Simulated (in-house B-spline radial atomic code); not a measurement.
# Excited states and polarisability of Lr¹⁰¹⁺ by several methods

Aim: excitation energies, oscillator strengths, polarisability and C6 of Lr¹⁰¹⁺ by linear response on several mean fields, with the cost of each.

Method: linear response of a closed shell, each method with its own adiabatic kernel; spin-free one-electron X2C, finite nucleus; B-spline basis; no spin-orbit coupling, no double excitations; only terms of natural parity, (−1)^L, with L up to 3 are computed. Code: in-house B-spline radial atomic code version 1.

### Step 1. Starting point

| Quantity | Value |
| --- | --- |
| element | lawrencium (Z = 103) |
| charge | +101 |
| configuration | 1s2 |
| runs | TDHF; PBE; PBEsol; HSE06; RPBE; exchange-only LDA |

Outer shells as boxes (Hund's rule):

Lr¹⁰¹⁺
```
1s [↑↓]
```

Rows of excitations, here in order of energy, give L, multiplicity, 0 for full response or 1 for Tamm-Dancoff, hole, particle, weight of that channel, energy (hartree) and multipole strength; threshold is minus the highest occupied level of the method. polarisability lists the dipole (1), quadrupole (2) and octupole (3) values; f_sum adds the dipole strengths of the shells that respond, at most the outer three principal shells; real and imaginary give α at real and imaginary frequencies.

### Step 2. TDHF

Settings, as recorded:

```ini
Z = 103
electrons = 2.0
configuration = 1s2
hamiltonian = x2c
method = hf
box_radius = 1.47
rms_radius = 5.946506266393366
intervals = 60
```

On the command line:

```sh
$ python run_td.py task.json out
```

task.json lists these runs, among others, and the program works through them in turn.

From the run's result record (rounded, not every field):

```text
status: converged
c6 [hartree bohr^6]: 5.855897e-12
f_sum: 1.26266
imaginary [hartree, bohr^3]:
  u: [0.0, 30.9, 72.1, 124.0, 206.0, 309.0, 464.0, 721.0, 1030.0, 1550.0, 2580.0, 5150.0]
  alpha: [3.78732e-08, 3.78719e-08, 3.78662e-08, 3.78524e-08, 3.78157e-08, 3.77441e-08, 3.75834e-08, 3.71815e-08, 3.64898e-08, 3.48884e-08, 3.06752e-08, 1.98799e-08]
real [hartree, bohr^3]: {"omega": [485.0, 1210.0, 1940.0, 2670.0, 3400.0, 3880.0, 4370.0], "alpha": [3.81955e-08, 3.99804e-08, 4.38594e-08, 5.13033e-08, 6.68391e-08, 8.94676e-08, 1.5642e-07]}
excitations:
  - [0, 3, 0, "1s", "2s", 1.0, 4631.83, 0.0]
  - [0, 3, 1, "1s", "2s", 1.0, 4631.85, 0.0]
  - [0, 1, 0, "1s", "2s", 1.0, 4643.63, 0.0]
  - [0, 1, 1, "1s", "2s", 1.0, 4643.64, 0.0]
  - [1, 3, 0, "1s", "2p", 1.0, 4846.94, 0.0]
  - [1, 3, 1, "1s", "2p", 1.0, 4846.94, 0.0]
  - [1, 1, 0, "1s", "2p", 1.0, 4850.58, 0.58147]
  - [1, 1, 1, "1s", "2p", 1.0, 4850.58, 0.58196]
  - [0, 3, 0, "1s", "3s", 1.0, 5579.63, 0.0]
  - [0, 3, 1, "1s", "3s", 1.0, 5579.63, 0.0]
  - [0, 1, 0, "1s", "3s", 1.0, 5582.66, 0.0]
  - [0, 1, 1, "1s", "3s", 1.0, 5582.66, 0.0]
  - [1, 3, 0, "1s", "3p", 1.0, 5642.84, 0.0]
  - [1, 3, 1, "1s", "3p", 1.0, 5642.84, 0.0]
  - "... 38 more rows left out ..."
polarisability [au]: {"1": 3.787324e-08, "2": 8.828692e-12, "3": 6.010996e-15}
threshold [hartree]: 6273.51
highest [hartree]: ["1s", -6273.51]
lowest_empty [hartree]: -1609.861
responding_from_n: 1
orbital_gaps [hartree]: {"1s-2s": 4663.65, "1s-2p": 4876.566, "1s-3d": 5690.597, "1s-4f": 5950.375}
```

Run time: 0.2 s. Hardware: 1 thread of Arm Neoverse N1, shared host; peak memory 0.13 GiB.

Lowest ¹P state: 1s→2p ¹P at 131991.0 eV, oscillator strength 0.581. Without spin-orbit coupling the levels of so heavy an atom are a model. α = 3.787e-08 bohr³.


| state | weight | full (eV) | Tamm-Dancoff (eV) | f |
| --- | --- | --- | --- | --- |
| 1s→2s ³S | 1.00 | 126038.6 | 126038.9 | - |
| 1s→2s ¹S | 1.00 | 126359.7 | 126360.0 | - |
| 1s→2p ³P | 1.00 | 131891.9 | 131892.0 | - |
| 1s→2p ¹P | 1.00 | 131991.0 | 131991.1 | 0.581 |
| 1s→3s ³S | 1.00 | 151829.4 | 151829.5 | - |
| 1s→3s ¹S | 1.00 | 151911.8 | 151911.9 | - |
| 1s→3p ³P | 1.00 | 153549.6 | 153549.6 | - |
| 1s→3p ¹P | 1.00 | 153579.1 | 153579.1 | 0.113 |
| 1s→3d ³D | 1.00 | 154524.2 | 154524.2 | - |
| 1s→3d ¹D | 1.00 | 154525.1 | 154525.1 | - |
| 1s→4s ³S | 1.00 | 160469.9 | 160469.9 | - |
| 1s→4s ¹S | 1.00 | 160502.1 | 160502.2 | - |
| 1s→4p ³P | 1.00 | 161177.1 | 161177.1 | - |
| 1s→4p ¹P | 1.00 | 161189.4 | 161189.4 | 0.0410 |

### Step 3. PBE

Changes to the settings of step 2:

```diff
@@ -4,3 +4,3 @@
 hamiltonian = x2c
-method = hf
+method = pbe,pbe
 box_radius = 1.47
```

From the record:

```text
status: converged
c6 [hartree bohr^6]: 5.874492e-12
f_sum: 1.26261
excitations:
  - [0, 3, 0, "1s", "2s", 1.0, 4620.86, 0.0]
  - [0, 3, 1, "1s", "2s", 1.0, 4620.86, 0.0]
  - [0, 1, 0, "1s", "2s", 1.0, 4632.5, 0.0]
  - [0, 1, 1, "1s", "2s", 1.0, 4632.53, 0.0]
  - [1, 3, 0, "1s", "2p", 1.0, 4834.17, 0.0]
  - [1, 3, 1, "1s", "2p", 1.0, 4834.17, 0.0]
  - [1, 1, 0, "1s", "2p", 1.0, 4837.76, 0.57688]
  - [1, 1, 1, "1s", "2p", 1.0, 4837.76, 0.57734]
  - [0, 3, 0, "1s", "3s", 1.0, 5558.31, 0.0]
  - [0, 3, 1, "1s", "3s", 1.0, 5558.31, 0.0]
  - [0, 1, 0, "1s", "3s", 1.0, 5561.29, 0.0]
  - [0, 1, 1, "1s", "3s", 1.0, 5561.3, 0.0]
  - "... 40 more rows left out ..."
polarisability [au]: {"1": 3.796428e-08, "2": 8.882957e-12, "3": 6.066185e-15}
threshold [hartree]: 6240.914
highest [hartree]: ["1s", -6240.914]
lowest_empty [hartree]: -1617.047
orbital_gaps [hartree]: {"1s-2s": 4623.866, "1s-2p": 4836.462, "1s-3d": 5657.129, "1s-4f": 5917.728}
```

Run time: 0.2 s. Hardware: 1 thread of Arm Neoverse N1, shared host; peak memory 0.13 GiB.

Lowest ¹P state: 1s→2p ¹P at 131642.2 eV, oscillator strength 0.577. Without spin-orbit coupling the levels of so heavy an atom are a model. α = 3.796e-08 bohr³.

### Step 4. PBEsol

Changes to the settings of step 3:

```diff
@@ -4,3 +4,3 @@
 hamiltonian = x2c
-method = pbe,pbe
+method = pbesol
 box_radius = 1.47
```

From the record:

```text
status: converged
c6 [hartree bohr^6]: 5.884277e-12
f_sum: 1.26285
excitations:
  - [0, 3, 0, "1s", "2s", 1.0, 4619.1, 0.0]
  - [0, 3, 1, "1s", "2s", 1.0, 4619.1, 0.0]
  - [0, 1, 0, "1s", "2s", 1.0, 4630.73, 0.0]
  - [0, 1, 1, "1s", "2s", 1.0, 4630.76, 0.0]
  - [1, 3, 0, "1s", "2p", 1.0, 4832.21, 0.0]
  - [1, 3, 1, "1s", "2p", 1.0, 4832.22, 0.0]
  - [1, 1, 0, "1s", "2p", 1.0, 4835.8, 0.57695]
  - [1, 1, 1, "1s", "2p", 1.0, 4835.8, 0.57739]
  - [0, 3, 0, "1s", "3s", 1.0, 5555.97, 0.0]
  - [0, 3, 1, "1s", "3s", 1.0, 5555.98, 0.0]
  - [0, 1, 0, "1s", "3s", 1.0, 5558.95, 0.0]
  - [0, 1, 1, "1s", "3s", 1.0, 5558.96, 0.0]
  - [1, 3, 0, "1s", "3p", 1.0, 5618.65, 0.0]
  - [1, 3, 1, "1s", "3p", 1.0, 5618.65, 0.0]
  - [1, 1, 0, "1s", "3p", 1.0, 5619.71, 0.11244]
  - [1, 1, 1, "1s", "3p", 1.0, 5619.71, 0.11256]
  - "... 36 more rows left out ..."
polarisability [au]: {"1": 3.800368e-08, "2": 8.895095e-12, "3": 6.076904e-15}
threshold [hartree]: 6238.414
highest [hartree]: ["1s", -6238.414]
lowest_empty [hartree]: -1616.278
orbital_gaps [hartree]: {"1s-2s": 4622.136, "1s-2p": 4834.518, "1s-3d": 5654.662, "1s-4f": 5915.228}
```

Run time: 0.2 s. Hardware: 1 thread of Arm Neoverse N1, shared host; peak memory 0.13 GiB.

Lowest ¹P state: 1s→2p ¹P at 131588.8 eV, oscillator strength 0.577. Without spin-orbit coupling the levels of so heavy an atom are a model. α = 3.800e-08 bohr³.

### Step 5. HSE06

Changes to the settings of step 4:

```diff
@@ -4,3 +4,3 @@
 hamiltonian = x2c
-method = pbesol
+method = hse06
 box_radius = 1.47
```

From the record:

```text
status: converged
c6 [hartree bohr^6]: 5.868923e-12
f_sum: 1.26261
excitations:
  - [0, 3, 0, "1s", "2s", 1.0, 4623.8, 0.0]
  - [0, 3, 1, "1s", "2s", 1.0, 4623.8, 0.0]
  - [0, 1, 0, "1s", "2s", 1.0, 4635.48, 0.0]
  - [0, 1, 1, "1s", "2s", 1.0, 4635.5, 0.0]
  - [1, 3, 0, "1s", "2p", 1.0, 4837.56, 0.0]
  - [1, 3, 1, "1s", "2p", 1.0, 4837.56, 0.0]
  - [1, 1, 0, "1s", "2p", 1.0, 4841.16, 0.57802]
  - [1, 1, 1, "1s", "2p", 1.0, 4841.17, 0.57849]
  - [0, 3, 0, "1s", "3s", 1.0, 5563.85, 0.0]
  - [0, 3, 1, "1s", "3s", 1.0, 5563.85, 0.0]
  - [0, 1, 0, "1s", "3s", 1.0, 5566.84, 0.0]
  - [0, 1, 1, "1s", "3s", 1.0, 5566.85, 0.0]
  - "... 40 more rows left out ..."
polarisability [au]: {"1": 3.793779e-08, "2": 8.86824e-12, "3": 6.051286e-15}
threshold [hartree]: 6249.253
highest [hartree]: ["1s", -6249.253]
lowest_empty [hartree]: -1615.274
orbital_gaps [hartree]: {"1s-2s": 4633.979, "1s-2p": 4846.657, "1s-3d": 5665.675, "1s-4f": 5926.077}
```

Wall time 0.3 s (1 thread of Arm Neoverse N1, shared host); peak memory 0.13 GiB.

Lowest ¹P state: 1s→2p ¹P at 131734.8 eV, oscillator strength 0.578. Without spin-orbit coupling the levels of so heavy an atom are a model. α = 3.794e-08 bohr³.

### Step 6. RPBE

Changes to the settings of step 5:

```diff
@@ -4,3 +4,3 @@
 hamiltonian = x2c
-method = hse06
+method = rpbe,pbe
 box_radius = 1.47
```

From the record:

```text
status: converged
c6 [hartree bohr^6]: 5.871866e-12
f_sum: 1.26252
excitations:
  - [0, 3, 0, "1s", "2s", 1.0, 4621.03, 0.0]
  - [0, 3, 1, "1s", "2s", 1.0, 4621.03, 0.0]
  - [0, 1, 0, "1s", "2s", 1.0, 4632.67, 0.0]
  - [0, 1, 1, "1s", "2s", 1.0, 4632.7, 0.0]
  - [1, 3, 0, "1s", "2p", 1.0, 4834.43, 0.0]
  - [1, 3, 1, "1s", "2p", 1.0, 4834.43, 0.0]
  - [1, 1, 0, "1s", "2p", 1.0, 4838.02, 0.57675]
  - [1, 1, 1, "1s", "2p", 1.0, 4838.02, 0.57723]
  - [0, 3, 0, "1s", "3s", 1.0, 5558.8, 0.0]
  - [0, 3, 1, "1s", "3s", 1.0, 5558.8, 0.0]
  - [0, 1, 0, "1s", "3s", 1.0, 5561.78, 0.0]
  - [0, 1, 1, "1s", "3s", 1.0, 5561.79, 0.0]
  - [1, 3, 0, "1s", "3p", 1.0, 5621.57, 0.0]
  - [1, 3, 1, "1s", "3p", 1.0, 5621.57, 0.0]
  - [1, 1, 0, "1s", "3p", 1.0, 5622.63, 0.11229]
  - [1, 1, 1, "1s", "3p", 1.0, 5622.63, 0.11241]
  - "... 36 more rows left out ..."
polarisability [au]: {"1": 3.795405e-08, "2": 8.880762e-12, "3": 6.064908e-15}
threshold [hartree]: 6241.429
highest [hartree]: ["1s", -6241.429]
lowest_empty [hartree]: -1617.578
orbital_gaps [hartree]: {"1s-2s": 4623.851, "1s-2p": 4836.617, "1s-3d": 5657.6, "1s-4f": 5918.242}
```

Wall time 0.1 s (1 thread of Arm Neoverse N1, shared host); peak memory 0.13 GiB.

The first dipole-allowed state is 1s→2p ¹P, 131649.3 eV (f = 0.577). Without spin-orbit coupling the levels of so heavy an atom are a model. α = 3.795e-08 bohr³.

### Step 7. exchange-only LDA

Changes to the settings of step 6:

```diff
@@ -4,3 +4,3 @@
 hamiltonian = x2c
-method = rpbe,pbe
+method = lda,
 box_radius = 1.47
```

From the record:

```text
status: converged
c6 [hartree bohr^6]: 5.900372e-12
f_sum: 1.26329
excitations:
  - [0, 3, 0, "1s", "2s", 1.0, 4616.61, 0.0]
  - [0, 3, 1, "1s", "2s", 1.0, 4616.62, 0.0]
  - [0, 1, 0, "1s", "2s", 1.0, 4628.25, 0.0]
  - [0, 1, 1, "1s", "2s", 1.0, 4628.27, 0.0]
  - [1, 3, 0, "1s", "2p", 1.0, 4829.38, 0.0]
  - [1, 3, 1, "1s", "2p", 1.0, 4829.39, 0.0]
  - [1, 1, 0, "1s", "2p", 1.0, 4832.98, 0.57739]
  - [1, 1, 1, "1s", "2p", 1.0, 4832.98, 0.57781]
  - "... 44 more rows left out ..."
polarisability [au]: {"1": 3.806818e-08, "2": 8.914541e-12, "3": 6.092754e-15}
threshold [hartree]: 6234.531
highest [hartree]: ["1s", -6234.531]
lowest_empty [hartree]: -1614.425
orbital_gaps [hartree]: {"1s-2s": 4620.106, "1s-2p": 4831.893, "1s-3d": 5651.086, "1s-4f": 5911.366}
```

Run time: 0.1 s. Hardware: 1 thread of Arm Neoverse N1, shared host; peak memory 0.13 GiB.

The first dipole-allowed state is 1s→2p ¹P, 131512.1 eV (f = 0.577). Without spin-orbit coupling the levels of so heavy an atom are a model. α = 3.807e-08 bohr³.

### Step 8. What came out

```tsv
run	threshold (eV)	1s→2p ¹P (eV)	1s→2p ³P, Tamm-Dancoff (eV)	α (bohr³)	C6 (hartree bohr⁶)	time
TDHF	170710.9	131991.0	131892.0	3.787e-08	5.856e-12	0.2 s
PBE	169823.9	131642.2	131544.6	3.796e-08	5.874e-12	0.2 s
PBEsol	169755.9	131588.8	131491.3	3.800e-08	5.884e-12	0.2 s
HSE06	170050.8	131734.8	131636.8	3.794e-08	5.869e-12	0.3 s
RPBE	169837.9	131649.3	131551.7	3.795e-08	5.872e-12	0.1 s
exchange-only LDA	169650.2	131512.1	131414.3	3.807e-08	5.900e-12	0.1 s
```

α runs from 3.79e-08 (TDHF) to 3.81e-08 bohr³ (exchange-only LDA). The semilocal functionals put the threshold at 169650.2 to 169837.9 eV, under Hartree-Fock's 170710.9 eV, through self-interaction. Spin-orbit coupling, absent here, splits and mixes these terms strongly in an ion this highly charged, so they need not match single real levels.
